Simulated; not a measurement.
# Ag started in the widest void in zincblende BN, 65 atoms, charge +1

Wanted: path and barrier of the jump (PBEsol and HSE06).

All numbers are computed with an electronic-structure code (PAW, plane waves).

## (1) The system as built

65 atoms (32 B, 32 N, 1 Ag); a = 7.212 Å, b = 7.212 Å, c = 7.212 Å, α = 90.00°, β = 90.00°, γ = 90.00°. All atoms were shaken off their sites by about 0.02 Å along each axis. Defect site 1: (0.375, 0.375, 0.375).

Steps to follow: (2) PBEsol relaxation at the single k point (¼, ¼, ¼), on 1 × NVIDIA GB300 Max-Q with 8 threads of Arm Neoverse-V2; (3) HSE06 single point at the single k point (¼, ¼, ¼), on 1 × NVIDIA GB300 Max-Q with 8 threads of Arm Neoverse-V2; (4) PBEsol band at the single k point (¼, ¼, ¼), on 1 × NVIDIA GB300 Max-Q with 8 threads of Arm Neoverse-V2; (5) HSE06 single point at the single k point (¼, ¼, ¼), on 1 × NVIDIA GB300 Max-Q with 8 threads of Arm Neoverse-V2.

## (2) Relaxation of the positions (PBEsol)

Contents of in.yaml:

```yaml
crystal:
  lattice:
    - [7.211591, 0.000000, 0.000000]
    - [0.000000, 7.211591, 0.000000]
    - [0.000000, 0.000000, 7.211591]
  atoms:
    - { symbol: B, position: [0.005735, 0.997972, 0.999554] }
    - { symbol: B, position: [0.004010, 0.000270, 0.497095] }
    - { symbol: B, position: [0.999383, 0.495352, 0.000687] }
    - { symbol: B, position: [0.003326, 0.501335, 0.502935] }
    - { symbol: B, position: [0.500014, 0.006449, 0.002084] }
    - { symbol: B, position: [0.497862, 0.998832, 0.500975] }
    - { symbol: B, position: [0.499383, 0.499644, 0.999498] }
    - { symbol: B, position: [0.499520, 0.500017, 0.501635] }
    - { symbol: B, position: [0.249858, 0.247190, 0.999425] }
    - { symbol: B, position: [0.249879, 0.251912, 0.501070] }
    - { symbol: B, position: [0.253594, 0.754249, 0.998020] }
    - { symbol: B, position: [0.247210, 0.752925, 0.506418] }
    - { symbol: B, position: [0.753437, 0.247193, 0.996091] }
    - { symbol: B, position: [0.743823, 0.252336, 0.503648] }
    - { symbol: B, position: [0.750766, 0.744440, 0.996291] }
    - { symbol: B, position: [0.747766, 0.749888, 0.499407] }
    - { symbol: B, position: [0.250059, 0.000718, 0.249234] }
    - { symbol: B, position: [0.253009, 0.000725, 0.748729] }
    - { symbol: B, position: [0.254159, 0.499939, 0.250886] }
    - { symbol: B, position: [0.251851, 0.498745, 0.748483] }
    - { symbol: B, position: [0.753438, 0.997942, 0.257297] }
    - { symbol: B, position: [0.750640, 0.004008, 0.748053] }
    - { symbol: B, position: [0.747903, 0.499249, 0.249527] }
    - { symbol: B, position: [0.755165, 0.502978, 0.746099] }
    - { symbol: B, position: [0.004344, 0.248960, 0.255074] }
    - { symbol: B, position: [0.998169, 0.250428, 0.752337] }
    - { symbol: B, position: [0.998397, 0.752505, 0.250705] }
    - { symbol: B, position: [0.005349, 0.747598, 0.749161] }
    - { symbol: B, position: [0.499313, 0.254687, 0.245492] }
    - { symbol: B, position: [0.505791, 0.247722, 0.754636] }
    - { symbol: B, position: [0.497202, 0.753009, 0.251011] }
    - { symbol: B, position: [0.500984, 0.747854, 0.750114] }
    - { symbol: N, position: [0.121625, 0.119143, 0.125923] }
    - { symbol: N, position: [0.122756, 0.120260, 0.628661] }
    - { symbol: N, position: [0.126682, 0.624198, 0.127343] }
    - { symbol: N, position: [0.123153, 0.621989, 0.617802] }
    - { symbol: N, position: [0.622388, 0.123888, 0.127578] }
    - { symbol: N, position: [0.623509, 0.127256, 0.623525] }
    - { symbol: N, position: [0.622777, 0.623215, 0.126239] }
    - { symbol: N, position: [0.627272, 0.623596, 0.626916] }
    - { symbol: N, position: [0.378286, 0.374625, 0.124461] }
    - { symbol: N, position: [0.375774, 0.376827, 0.619946] }
    - { symbol: N, position: [0.375784, 0.874926, 0.121704] }
    - { symbol: N, position: [0.374618, 0.878673, 0.623278] }
    - { symbol: N, position: [0.873592, 0.371335, 0.121841] }
    - { symbol: N, position: [0.876897, 0.379995, 0.622672] }
    - { symbol: N, position: [0.876882, 0.873182, 0.121277] }
    - { symbol: N, position: [0.873910, 0.868788, 0.629751] }
    - { symbol: N, position: [0.374978, 0.128548, 0.380858] }
    - { symbol: N, position: [0.376332, 0.123275, 0.877448] }
    - { symbol: N, position: [0.377750, 0.628691, 0.376252] }
    - { symbol: N, position: [0.378207, 0.624497, 0.872498] }
    - { symbol: N, position: [0.874755, 0.122943, 0.373416] }
    - { symbol: N, position: [0.872504, 0.126678, 0.874570] }
    - { symbol: N, position: [0.879123, 0.624664, 0.373573] }
    - { symbol: N, position: [0.874709, 0.623856, 0.873680] }
    - { symbol: N, position: [0.122934, 0.373645, 0.370211] }
    - { symbol: N, position: [0.128905, 0.373555, 0.871421] }
    - { symbol: N, position: [0.126193, 0.873792, 0.372231] }
    - { symbol: N, position: [0.125586, 0.873272, 0.879474] }
    - { symbol: N, position: [0.627018, 0.380681, 0.375110] }
    - { symbol: N, position: [0.622387, 0.374789, 0.874488] }
    - { symbol: N, position: [0.623742, 0.872053, 0.375776] }
    - { symbol: N, position: [0.623337, 0.878196, 0.874792] }
    - { symbol: Ag, position: [0.374861, 0.379431, 0.374758] }
  symmetry: { detect: false }
kpoints:
  mp_grid: { grid: [1, 1, 1], shift: [0.25, 0.25, 0.25] }
hamiltonian:
  xc: pbesol
total_charge: 1
scf:
  occupations: { method: fermi_dirac, width: 0.01 }
relax:
  f_tol: 0.03
  max_steps: 80
  escape_saddle: false
  adjacent_minimum: "off"
output:
  forces: true
  eigenvalues: true
  populations: true
  charged_corrections: { epsilon: 7.1 }
```

Run with:

```sh
$ dft run in.yaml --threads 8 --pin off --max-ram 118750MiB --runs-dir r --events-out ev --progress --plain --backend cuda --devices 0,
```

Log:

```text
Pseudopotentials: kind: paw
Functional definition: PBEsol
  exchange = pbesol_x
  correlation = pbesol_c
Crystal: 65 atoms, lattice volume = 375.054 Å³
Basis set: ecut = 420 eV, 7249 PW (Γ), exchange–correlation on 100×100×100 points (8 copies of the dense FFT grid, shifted against one another)
Bands: 202, of which v1, the nominal top of the filled ones, is band 137 counted from 1 (136 counted from 0)
Symmetry: 1 space group operations
k-points: 1
Non-local potential: B, projectors of the file, l = 0: 2, l = 1: 2, l = 2: 1
Non-local potential: N, projectors of the file, l = 0: 2, l = 1: 2, l = 2: 1
Non-local potential: Ag, projectors of the file, l = 0: 3, l = 1: 2, l = 2: 2, l = 3: 1
PAW form: soft (Blöchl's): semilocal exchange-correlation on the pseudo side does not see the compensation charge
PAW frozen core: B, regenerated for the run's functional, and the local potential with it (the file was generated under x = pbe(κ = 0.804, μ = 0.2195149727645171), c = pbe(β = 0.06672455060314922))
PAW frozen core: N, regenerated for the run's functional, and the local potential with it (the file was generated under x = pbe(κ = 0.804, μ = 0.2195149727645171), c = pbe(β = 0.06672455060314922))
PAW frozen core: Ag, regenerated for the run's functional, and the local potential with it (the file was generated under x = pbe(κ = 0.804, μ = 0.2195149727645171), c = pbe(β = 0.06672455060314922))
PAW one-centre angular grid: B, 110 points (default); XC on 64 Gauss nodes
PAW one-centre angular grid: N, 110 points (default); XC on 64 Gauss nodes
PAW one-centre angular grid: Ag, 590 points (default); XC on 64 Gauss nodes
Initial density: superposition of atomic densities (neutral atoms scaled as one to the charged cell's electrons: chi_scale 0, normalization atom), corrected by the library's trained network
Initial wavefunctions: pseudopotential atomic-orbital guess
Functional: x = pbesol(κ = 0.804, μ = 0.12345679012345678), c = pbesol(β = 0.046)
SCF iter   1: F=—  HF=-24578.583589 eV  |F-HF|=—  |Δ(HF+E_count)|=         —  Δρ=3.77e-2  dr2=9.08e0  ethr=1.77e-3  ⟨swp⟩=6.0  Hψ=880  notcnv=0  defer=30
preconditioner: auto → Resta (q_TF=auto, 2.589 Å⁻¹)  ε∞=4.1  [insulator: Δε(μ)=5.123 eV  Ē_g=17.835 eV  σ=0.010 eV  W_gap=1.00  n_scr=92 (ndim 8)  ℏωp=31.3 eV  f_vac=0.000  D(μ)=0.00/eV (n_scr^D=0)  ε∞_Penn≈4.1]
SCF iter   2: F=—  HF=-24576.148967 eV  |F-HF|=—  |Δ(HF+E_count)|=    2.43e0  Δρ=9.81e-3  dr2=5.15e-1  ethr=1.77e-3  ⟨swp⟩=3.0  Hψ=380  notcnv=0  defer=59
SCF iter   3: F=—  HF=-24575.985937 eV  |F-HF|=—  |Δ(HF+E_count)|=   1.63e-1  Δρ=4.51e-3  dr2=4.90e-2  ethr=1.88e-4  ⟨swp⟩=2.0  Hψ=241  notcnv=0  defer=59
SCF iter   4: F=—  HF=-24575.967146 eV  |F-HF|=—  |Δ(HF+E_count)|=   1.88e-2  Δρ=7.24e-4  dr2=1.73e-3  ethr=1.79e-5  ⟨swp⟩=3.0  Hψ=288  notcnv=0  defer=59
SCF iter   5: F=—  HF=-24575.966770 eV  |F-HF|=—  |Δ(HF+E_count)|=   3.75e-4  Δρ=3.04e-4  dr2=2.49e-4  ethr=6.33e-7  ⟨swp⟩=2.0  Hψ=276  notcnv=0  defer=59
SCF iter   6: F=-24575.966713 eV  HF=-24575.966715 eV  |F-HF|=2.04e-6  |Δ(HF+E_count)|=   5.56e-5  Δρ=5.72e-5  dr2=8.98e-6  ethr=8.21e-9  ⟨swp⟩=16.0  Hψ=1372  notcnv=0
SCF 1 converged in 6 iterations: F = -24575.966713 eV  dr2 = 8.98e-6
relax step   1: F+E_penalty+E_count = -24575.96671261 eV  Δ(F+E_penalty+E_count) = +0.000e0 eV  max|allowed force component| = 1.482e1 eV/Å  Δτ_max = 0.0000 Å  (6 SCF iters, dr2 threshold 2.25e-5 eV, accepted)
[... from here on, the SCF cycles and remarks between the steps are left out ...]
relax step   2: F+E_penalty+E_count = -24591.36579902 eV  Δ(F+E_penalty+E_count) = -1.540e1 eV  max|allowed force component| = 6.634e0 eV/Å  Δτ_max = 0.1477 Å  (6 SCF iters, dr2 threshold 1.00e-4 eV, accepted)
relax step   3: F+E_penalty+E_count = -24596.10662219 eV  Δ(F+E_penalty+E_count) = -4.741e0 eV  max|allowed force component| = 1.147e0 eV/Å  Δτ_max = 0.1577 Å  (6 SCF iters, dr2 threshold 1.00e-4 eV, accepted)
relax step   4: F+E_penalty+E_count = -24596.17395537 eV  Δ(F+E_penalty+E_count) = -6.733e-2 eV  max|allowed force component| = 8.461e-1 eV/Å  Δτ_max = 0.0803 Å  (5 SCF iters, dr2 threshold 8.22e-5 eV, accepted)
relax step   5: F+E_penalty+E_count = -24596.27788380 eV  Δ(F+E_penalty+E_count) = -1.039e-1 eV  max|allowed force component| = 6.536e-1 eV/Å  Δτ_max = 0.0213 Å  (4 SCF iters, dr2 threshold 4.47e-5 eV, accepted)
relax step   6: F+E_penalty+E_count = -24596.81457837 eV  Δ(F+E_penalty+E_count) = -5.367e-1 eV  max|allowed force component| = 1.166e0 eV/Å  Δτ_max = 0.2000 Å  (6 SCF iters, dr2 threshold 1.00e-4 eV, accepted)
relax step   7: F+E_penalty+E_count = -24596.96031603 eV  Δ(F+E_penalty+E_count) = -1.457e-1 eV  max|allowed force component| = 1.404e0 eV/Å  Δτ_max = 0.0453 Å  (6 SCF iters, dr2 threshold 1.00e-4 eV, accepted)
relax step   8: F+E_penalty+E_count = -24597.56137557 eV  Δ(F+E_penalty+E_count) = -6.011e-1 eV  max|allowed force component| = 2.693e0 eV/Å  Δτ_max = 0.2000 Å  (6 SCF iters, dr2 threshold 1.00e-4 eV, accepted)
relax step   9: F+E_penalty+E_count = -24598.13709817 eV  Δ(F+E_penalty+E_count) = -5.757e-1 eV  max|allowed force component| = 9.877e-1 eV/Å  Δτ_max = 0.2000 Å  (6 SCF iters, dr2 threshold 1.00e-4 eV, accepted)
relax step  10: F+E_penalty+E_count = -24598.29229047 eV  Δ(F+E_penalty+E_count) = -1.552e-1 eV  max|allowed force component| = 4.363e-1 eV/Å  Δτ_max = 0.1211 Å  (5 SCF iters, dr2 threshold 1.00e-4 eV, accepted)
relax step  11: F+E_penalty+E_count = -24598.28642564 eV  Δ(F+E_penalty+E_count) = +5.865e-3 eV  max|allowed force component| = 4.016e-1 eV/Å  Δτ_max = 0.0479 Å  (4 SCF iters, dr2 threshold 2.56e-5 eV, rejected (line search))
relax step  12: F+E_penalty+E_count = -24598.30423948 eV  Δ(F+E_penalty+E_count) = -1.195e-2 eV  max|allowed force component| = 2.263e-2 eV/Å  Δτ_max = 0.0240 Å  (6 SCF iters, accepted)
SCF converged after 6 iterations
Free energy (F): -24598.304239 eV
Harris-Foulkes:  -24598.304239 eV  (|F-HF|=5.80e-9)
Internal energy: -24598.304239 eV  (E = F + TS)
E sigma→0 (E₀):  -24598.304239 eV
Fermi energy:    14.454129 eV
--- Per-component energies (eV) ---
  E_band       = 708.890008
  E_kinetic    = 6515.297412
  E_local      = -8968.639931  (includes V_loc(G=0)·N_el)
  E_nonlocal   = 1910.427833
  E_hartree    = 3171.840013
  E_xc         = -3161.439149
  E_vxc        = -3952.573459  (∫ρ·V_xc dr)
  E_paw        = -10194.318155  (= ΣΔE_a)
  E_vpaw       = -1139.309824  (= ΣTr[D̂ρ^β])
  E_aug_tail   = 0.003460  (compensation charges beyond the density's cutoff)
  E_ewald      = -13873.168375
  E_core_change = 1.692651  (= ΣΔE_core)
  E_smearing   = -0.000000  (= −TS)
  E_closure    = 0.000000  (closes the sum)
  E_deformation_potential = 21.965993  (in the stress; not in F)
  Σ components = -24598.304239   (vs F -24598.304239, Δ=0.00e0)
--- Forces (eV/Å), atoms counted from 1 ---
  atom   1  B      0.00259837     0.00140148     0.00178070
  atom   2  B      0.00204955     0.00589463    -0.00172703
  atom   3  B      0.00275702    -0.00128932     0.00744817
  atom   4  B     -0.00659656     0.00693771     0.00663644
  atom   5  B      0.01012322    -0.00225948    -0.00176845
  atom   6  B     -0.00194556     0.00997372    -0.00598110
  atom   7  B     -0.00157091    -0.00749953     0.01068650
  atom   8  B     -0.00292196    -0.01439866    -0.00997274
  atom   9  B     -0.00182329    -0.00256280    -0.00454757
  atom  10  B      0.00033572     0.00185068     0.01588355
  atom  11  B      0.00232140    -0.00198310     0.00060004
  atom  12  B     -0.00188841     0.00787275     0.01191452
  atom  13  B      0.00700508    -0.00402010    -0.00300886
  atom  14  B      0.00030913     0.00453959    -0.00407889
  atom  15  B     -0.00026496     0.00062082     0.00199215
  atom  16  B      0.00432868     0.00352143    -0.00033778
  atom  17  B     -0.00337779    -0.00550489    -0.00521092
  atom  18  B      0.00283052    -0.00069586    -0.00287094
  atom  19  B     -0.00243243     0.01048922    -0.00294952
  atom  20  B     -0.00292785     0.01261055     0.00575876
  atom  21  B      0.00735760    -0.00218818    -0.00419167
  atom  22  B      0.00091434     0.00314595     0.00220451
  atom  23  B      0.00093517    -0.00351423     0.00497362
  atom  24  B      0.00164209     0.00010766     0.00401522
  atom  25  B      0.00044138     0.00806233     0.00727792
  atom  26  B     -0.00228205     0.00106717    -0.00199759
  atom  27  B     -0.00145258    -0.00234791     0.00154005
  atom  28  B      0.00424259    -0.00058079    -0.00056819
  atom  29  B     -0.01993166     0.02263255     0.02135364
  atom  30  B      0.00246444    -0.00717288    -0.00115219
  atom  31  B      0.00240996     0.00282100    -0.00649078
  atom  32  B     -0.00012269    -0.00545620    -0.00175726
  atom  33  N     -0.00861053    -0.00717675    -0.00817335
  atom  34  N      0.00153549    -0.00574744    -0.00835755
  atom  35  N     -0.00140171    -0.00707226    -0.00687796
  atom  36  N     -0.00955452    -0.00299114     0.00040654
  atom  37  N     -0.00811578     0.00068898     0.00234380
  atom  38  N     -0.00097348    -0.00356916     0.00693568
  atom  39  N      0.00173754     0.00756660    -0.00328362
  atom  40  N     -0.00377716     0.00587272     0.00679755
  atom  41  N      0.00829373     0.00208570     0.00324423
  atom  42  N      0.00323722    -0.00904126    -0.01887944
  atom  43  N     -0.00259516     0.00504584     0.00035444
  atom  44  N     -0.00433992     0.00047705    -0.00188257
  atom  45  N      0.00010486     0.00223733    -0.00090457
  atom  46  N     -0.00318833    -0.00304487    -0.00498105
  atom  47  N     -0.00461178     0.00297104     0.00081133
  atom  48  N     -0.00373638    -0.00797214    -0.00671156
  atom  49  N      0.01145286     0.00939977     0.00696441
  atom  50  N     -0.00330941    -0.00053978     0.00349835
  atom  51  N      0.01261065    -0.00666538    -0.00738770
  atom  52  N     -0.00456085     0.00028043    -0.00297789
  atom  53  N      0.00036222    -0.00105152     0.00129952
  atom  54  N     -0.00302731     0.00289532     0.00214733
  atom  55  N     -0.00224077    -0.00662291    -0.00453869
  atom  56  N     -0.00500720    -0.00599330    -0.00914100
  atom  57  N      0.00625236    -0.00906673    -0.00768416
  atom  58  N      0.00415239     0.00364868     0.00139356
  atom  59  N      0.00631113    -0.00114277     0.00697581
  atom  60  N      0.00635328    -0.00157993    -0.00185001
  atom  61  N      0.00132092    -0.01056081    -0.00878268
  atom  62  N      0.00096370     0.00160021    -0.00405721
  atom  63  N     -0.00093140    -0.00441693     0.00023017
  atom  64  N     -0.00400961     0.00137823     0.00130582
  atom  65  Ag     0.00371153     0.00602565     0.01628529
  max |Σ_I F_I| component: 6.39e-5 eV/Å
--- Charged-cell corrections in eV (Makov–Payne, q = +1.000 e, ε = 7.100) ---
  F (periodic)     = -24598.304239  (uncorrected; the corrections below are reported, never added to it)
  E_corr1          = +0.398967  (monopole, q²α_M/2εL)
  F Makov-Payne    = -24597.905272  (F + E_corr1; no measured alignment; for a localised charge, not one spread in a band: unchecked)
--- Band table (eV) ---
  k-point 0: bands = [... 125 lower levels ..., "10.5555", "10.6423", "10.6790", "10.6952", "10.9011", "10.9578", "11.1721", "11.3713", "11.7282", "11.8875", "12.3316", "12.7746", "16.1336", "16.7319", "17.4063", "17.8021", "18.3774", "18.5433", "19.0105", "19.0210", "19.6083", "19.9538", "20.0555", "20.2878", ... 53 higher levels ...]
--- Relaxed structure (12 steps of the walk, 11 accepted, 0 SCFs on fresh bases) ---
  F+E_penalty+E_count = -24598.30423948 eV   max|allowed force component| = 2.263e-2 eV/Å
  atoms:
    - { symbol: B, position: [-0.0005057769362241711, 0.9951663637168896, 0.9951847916451315] }
    - { symbol: B, position: [-0.004950432335513023, -0.007733990360710289, 0.4963961735015441] }
[... 5 atoms left out ...]
    - { symbol: B, position: [0.539048317977803, 0.5240849926493302, 0.5242014492868409] }
[... 1 atom left out ...]
    - { symbol: B, position: [0.2102287989214274, 0.19273971113792998, 0.47055994241893645] }
[... 8 atoms left out ...]
    - { symbol: B, position: [0.21101508633015487, 0.4709279376447489, 0.19230885205939238] }
[... 9 atoms left out ...]
    - { symbol: B, position: [0.5016609171061077, 0.2460036747893784, 0.24599812228770987] }
[... 11 atoms left out ...]
    - { symbol: N, position: [0.3727797385275749, 0.3685756876887426, 0.10930433458816154] }
    - { symbol: N, position: [0.412079414958728, 0.4002491707117999, 0.6660714395449586] }
[... 6 atoms left out ...]
    - { symbol: N, position: [0.37254768614532957, 0.10954636695392278, 0.36854748581915947] }
[... 11 atoms left out ...]
    - { symbol: N, position: [0.6345649523560164, 0.37733393974941115, 0.37734089033344065] }
[... 3 atoms left out ...]
    - { symbol: Ag, position: [0.31342967118192033, 0.424966198105501, 0.4244932139360436] }
--- Löwdin populations: 65 sites ---
  site symbol       q [e]
     0      B      2.6985
     1      B      2.6923
     2      B      2.6923
     3      B      2.7177
     4      B      2.6912
     5      B      2.6835
     6      B      2.6836
     7      B      2.7855
     8      B      2.6989
     9      B      2.7915
    10      B      2.6921
    11      B      2.7285
    12      B      2.7064
    13      B      2.6951
    14      B      2.6900
    15      B      2.6893
    16      B      2.6990
    17      B      2.6923
    18      B      2.7920
    19      B      2.7285
    20      B      2.7066
    21      B      2.6899
    22      B      2.6952
    23      B      2.6895
    24      B      2.7145
    25      B      2.6866
    26      B      2.6865
    27      B      2.6926
    28      B      2.7390
    29      B      2.7103
    30      B      2.7105
    31      B      2.6762
    32      N      5.2713
    33      N      5.2428
    34      N      5.2429
    35      N      5.3079
    36      N      5.2570
    37      N      5.2601
    38      N      5.2602
    39      N      5.2519
    40      N      5.2641
    41      N      5.4250
    42      N      5.2563
    43      N      5.2549
    44      N      5.2585
    45      N      5.2571
    46      N      5.2601
    47      N      5.2477
    48      N      5.2644
    49      N      5.2562
    50      N      5.4244
    51      N      5.2550
    52      N      5.2585
    53      N      5.2601
    54      N      5.2572
    55      N      5.2477
    56      N      5.2957
    57      N      5.2616
    58      N      5.2616
    59      N      5.2573
    60      N      5.2865
    61      N      5.2561
    62      N      5.2561
    63      N      5.2530
    64     Ag     17.6840
  spilling = 0.003654 (of n_electrons = 274.000000)
```

Wall time 9 s (1 × NVIDIA GB300 Max-Q with 8 threads of Arm Neoverse-V2, shared host); peak host memory 1.8 GiB.

Recorded steps of the relaxation:

| accepted step | energy change (eV) | largest force component (eV/Å) | SCF cycles |
| --- | --- | --- | --- |
| 1 | 0.000 | 14.819 | 6 |
| 2 | -15.399 | 6.634 | 6 |
| 3 | -20.140 | 1.147 | 6 |
| 4 | -20.207 | 0.846 | 5 |
| 5 | -20.311 | 0.654 | 4 |
| 6 | -20.848 | 1.166 | 6 |
| 7 | -20.994 | 1.404 | 6 |
| 8 | -21.595 | 2.693 | 6 |
| 9 | -22.170 | 0.988 | 6 |
| 10 | -22.326 | 0.436 | 5 |
| 11 | -22.337 | 0.023 | 6 |

Largest shifts, less the median shift:

| atom | shift (Å) | dx | dy | dz |
| --- | --- | --- | --- | --- |
| Ag65 | 0.664 | -0.452 | 0.328 | 0.359 |
| B19 | 0.570 | -0.320 | -0.209 | -0.422 |
| B10 | 0.564 | -0.295 | -0.427 | -0.220 |
| N42 | 0.450 | 0.253 | 0.169 | 0.333 |
| N51 | 0.400 | 0.239 | 0.271 | 0.173 |
| N57 | 0.384 | -0.335 | -0.149 | -0.116 |
| B8 | 0.364 | 0.276 | 0.173 | 0.163 |
| B25 | 0.279 | -0.189 | -0.122 | -0.165 |

The shell about the placed atom Ag65 (Å):

| atom | before (Å) | after (Å) | own shift (Å) |
| --- | --- | --- | --- |
| N57 | 1.818 | 1.848 | 0.376 |
| B19 | 1.520 | 1.860 | 0.565 |
| B10 | 1.577 | 1.863 | 0.559 |
| N51 | 1.798 | 1.888 | 0.406 |
| N42 | 1.768 | 1.890 | 0.456 |
| B8 | 1.550 | 1.917 | 0.371 |
| B29 | 1.576 | 2.273 | 0.065 |
| N41 | 1.806 | 2.348 | 0.124 |

At the single k point (¼, ¼, ¼) the filled levels end at 12.775 eV and the empty ones begin at 16.134 eV, a spacing of 3.36 eV.

(Continued in part 2 of 2.)
